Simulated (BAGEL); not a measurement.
# C2H4BrF (SMILES CC(F)Br) at HF/STO-3G (density fitting with qzvpp-jkfit)

What is the vertical singlet–triplet gap of C2H4BrF at HF/STO-3G (density fitting with qzvpp-jkfit)? 

Program for the calculation: BAGEL 1.2.2.

4 further runs of the same task are left out: 4 that didn't finish. Runs told in other sessions of the task aren't counted.

## 1. The system as given

C2H4BrF: 8 atoms, total charge 0, spin state singlet. As SMILES, `CC(F)Br`. The shape is that of a PBE0-D4/def2-TZVP optimisation.

Bond lengths: C1–C2 1.498 Å, C2–F3 1.360 Å, C2–Br4 1.955 Å, C1–H5 1.090 Å, C1–H6 1.093 Å, C1–H7 1.090 Å, C2–H8 1.090 Å. Some angles: C1–C2–F3 110.4°, C1–C2–Br4 111.1°, F3–C2–Br4 108.4°, C1–C2–H8 113.8°, F3–C2–H8 108.2°, Br4–C2–H8 104.7°, C2–C1–H5 110.3°, C2–C1–H6 108.9°, C2–C1–H7 110.4°, H5–C1–H6 109.0°.

## 2. The energy at HF/STO-3G (density fitting with qzvpp-jkfit)

calc.json

```json
{ "bagel": [

{
  "title": "molecule",
  "basis": "sto-3g",
  "df_basis": "qzvpp-jkfit",
  "angstrom": "true",
  "geometry": [
    { "atom": "C", "xyz": [       0.098900,       0.803100,       0.052200 ] },
    { "atom": "C", "xyz": [      -0.106000,      -0.679500,       0.104600 ] },
    { "atom": "F", "xyz": [       0.941100,      -1.282000,       0.728500 ] },
    { "atom": "Br", "xyz": [      -0.268000,      -1.430300,      -1.693200 ] },
    { "atom": "H", "xyz": [      -0.749600,       1.285600,      -0.432300 ] },
    { "atom": "H", "xyz": [       0.190700,       1.183600,       1.072800 ] },
    { "atom": "H", "xyz": [       1.007900,       1.041000,      -0.500600 ] },
    { "atom": "H", "xyz": [      -1.022900,      -0.978600,       0.612000 ] }
  ]
},

{ "title": "hf" },

{ "title": "print", "file": "orbitals.molden", "orbitals": "true" }

]}
```

Started as:

```console
$ BAGEL_NUM_THREADS=1 BAGEL calc.json > calc.out
```

The log of the run:

```text
* using 1 threads per process

  ===============================================================
  ===============================================================

  *** Geometry ***

  { "atom" : "C", "xyz" : [      0.186894,      1.517639,      0.098644 ] },
  { "atom" : "C", "xyz" : [     -0.200311,     -1.284069,      0.197665 ] },
  { "atom" : "F", "xyz" : [      1.778421,     -2.422629,      1.376665 ] },
  { "atom" : "Br", "xyz" : [     -0.506447,     -2.702875,     -3.199684 ] },
  { "atom" : "H", "xyz" : [     -1.416539,      2.429432,     -0.816929 ] },
  { "atom" : "H", "xyz" : [      0.360371,      2.236680,      2.027298 ] },
  { "atom" : "H", "xyz" : [      1.904655,      1.967205,     -0.945997 ] },
  { "atom" : "H", "xyz" : [     -1.933001,     -1.849286,      1.156512 ] },

  Number of auxiliary basis functions:      565

  Since a DF basis is specified, we compute 2- and 3-index integrals:
    o Being stored without compression. Storage requirement is 0.006 GB

  Number of basis functions:       37
  Number of electrons      :       60

    * METHOD: MOLECULE                             0.22

  *** RHF ***

  === Nuclear Repulsion ===
   254.2277356840

      * DIIS with orbital gradients will be used.

  === RHF iteration (sto-3g) ===
      0      -2719.71868194          0.01626722           0.04
      1      -2719.83110728          0.00566867           0.03
      2      -2719.84353247          0.00089760           0.03
      3      -2719.84426794          0.00012229           0.03
      4      -2719.84428138          0.00003057           0.03
      5      -2719.84428217          0.00000465           0.03
      6      -2719.84428219          0.00000114           0.03
      7      -2719.84428219          0.00000032           0.03
      8      -2719.84428219          0.00000011           0.03
      9      -2719.84428219          0.00000004           0.03
     10      -2719.84428219          0.00000001           0.03
    * SCF iteration converged.

    * Permanent dipole moment:
           (    0.252510,    -0.567372,    -0.454722) a.u.

    * METHOD: HF                                   0.49

    * METHOD: PRINT                                0.00

  ===============================================================
```

Run time: 0.89 s. Hardware: 1 thread of Arm Neoverse V2, shared host.

## 3. The triplet

calc.json

```json
{ "bagel" : [

{
  "title" : "molecule",
  "basis" : "sto-3g",
  "df_basis" : "qzvpp-jkfit",
  "angstrom" : true,
  "geometry" : [
    { "atom" : "C", "xyz" : [    0.098900,    0.803100,    0.052200 ] },
    { "atom" : "C", "xyz" : [   -0.106000,   -0.679500,    0.104600 ] },
    { "atom" : "F", "xyz" : [    0.941100,   -1.282000,    0.728500 ] },
    { "atom" : "Br", "xyz" : [   -0.268000,   -1.430300,   -1.693200 ] },
    { "atom" : "H", "xyz" : [   -0.749600,    1.285600,   -0.432300 ] },
    { "atom" : "H", "xyz" : [    0.190700,    1.183600,    1.072800 ] },
    { "atom" : "H", "xyz" : [    1.007900,    1.041000,   -0.500600 ] },
    { "atom" : "H", "xyz" : [   -1.022900,   -0.978600,    0.612000 ] }
  ]
},
{ "title" : "uhf", "nopen" : 2 },
{ "title" : "print", "file" : "orbitals.molden", "orbitals" : true }

]}
```

Started as:

```console
$ BAGEL_NUM_THREADS=1 BAGEL calc.json > calc.out
```

The log of the run:

```text
* using 1 threads per process

  ===============================================================
  ===============================================================

  *** Geometry ***

  { "atom" : "C", "xyz" : [      0.186894,      1.517639,      0.098644 ] },
  { "atom" : "C", "xyz" : [     -0.200311,     -1.284069,      0.197665 ] },
  { "atom" : "F", "xyz" : [      1.778421,     -2.422629,      1.376665 ] },
  { "atom" : "Br", "xyz" : [     -0.506447,     -2.702875,     -3.199684 ] },
  { "atom" : "H", "xyz" : [     -1.416539,      2.429432,     -0.816929 ] },
  { "atom" : "H", "xyz" : [      0.360371,      2.236680,      2.027298 ] },
  { "atom" : "H", "xyz" : [      1.904655,      1.967205,     -0.945997 ] },
  { "atom" : "H", "xyz" : [     -1.933001,     -1.849286,      1.156512 ] },

  Number of auxiliary basis functions:      565

  Since a DF basis is specified, we compute 2- and 3-index integrals:
    o Being stored without compression. Storage requirement is 0.006 GB

  Number of basis functions:       37
  Number of electrons      :       60

    * METHOD: MOLECULE                             0.22

  *** Open-shell HF ***

  === Nuclear Repulsion ===
   254.2277356840

      * DIIS with orbital gradients will be used.

  === UHF iteration (sto-3g) ===
      0      -2719.43636852          0.02273427           0.07
      1      -2719.55422847          0.00937075           0.07
      2      -2719.58350787          0.00459532           0.07
      3      -2719.59353591          0.00255546           0.07
      4      -2719.59856915          0.00058032           0.07
      5      -2719.59865616          0.00030686           0.07
      6      -2719.59874268          0.00004961           0.07
      7      -2719.59875856          0.00002787           0.07
      8      -2719.59876710          0.00001943           0.07
      9      -2719.59876964          0.00001387           0.07
[... 23 lines of this table left out ...]
     33      -2719.59877455          0.00000002           0.07
     34      -2719.59877455          0.00000002           0.07
     35      -2719.59877455          0.00000001           0.07
     36      -2719.59877455          0.00000001           0.07
    * SCF iteration converged.

    * S^2 (UHF) is 2.0067

    * Permanent dipole moment:
           (    0.397722,     0.030896,     0.694033) a.u.

    * METHOD: UHF                                  2.66

    * METHOD: PRINT                                0.00

  ===============================================================
```

Wall time 3.3 s (1 thread of Arm Neoverse V2, shared host).

## 4. Outcome

At HF/STO-3G (density fitting with qzvpp-jkfit):

| quantity | value |
| --- | --- |
| singlet: total energy | -2719.84428 Eh |
| singlet: dipole moment | 1.96 D |
| singlet: HOMO energy | -8.45 eV |
| singlet: LUMO energy | 9.11 eV |
| singlet: HOMO–LUMO gap | 17.56 eV |
| triplet: total energy | -2719.59877 Eh |
| triplet: dipole moment | 2.03 D |
| triplet: ⟨S²⟩ | 2.007 |
| vertical energy of the triplet above the singlet | 6.681 eV |

What this shows: At this shape the triplet lies 6.68 eV (645 kJ/mol) above the singlet. In a minimal basis such a difference can be off by several eV, whatever the method.
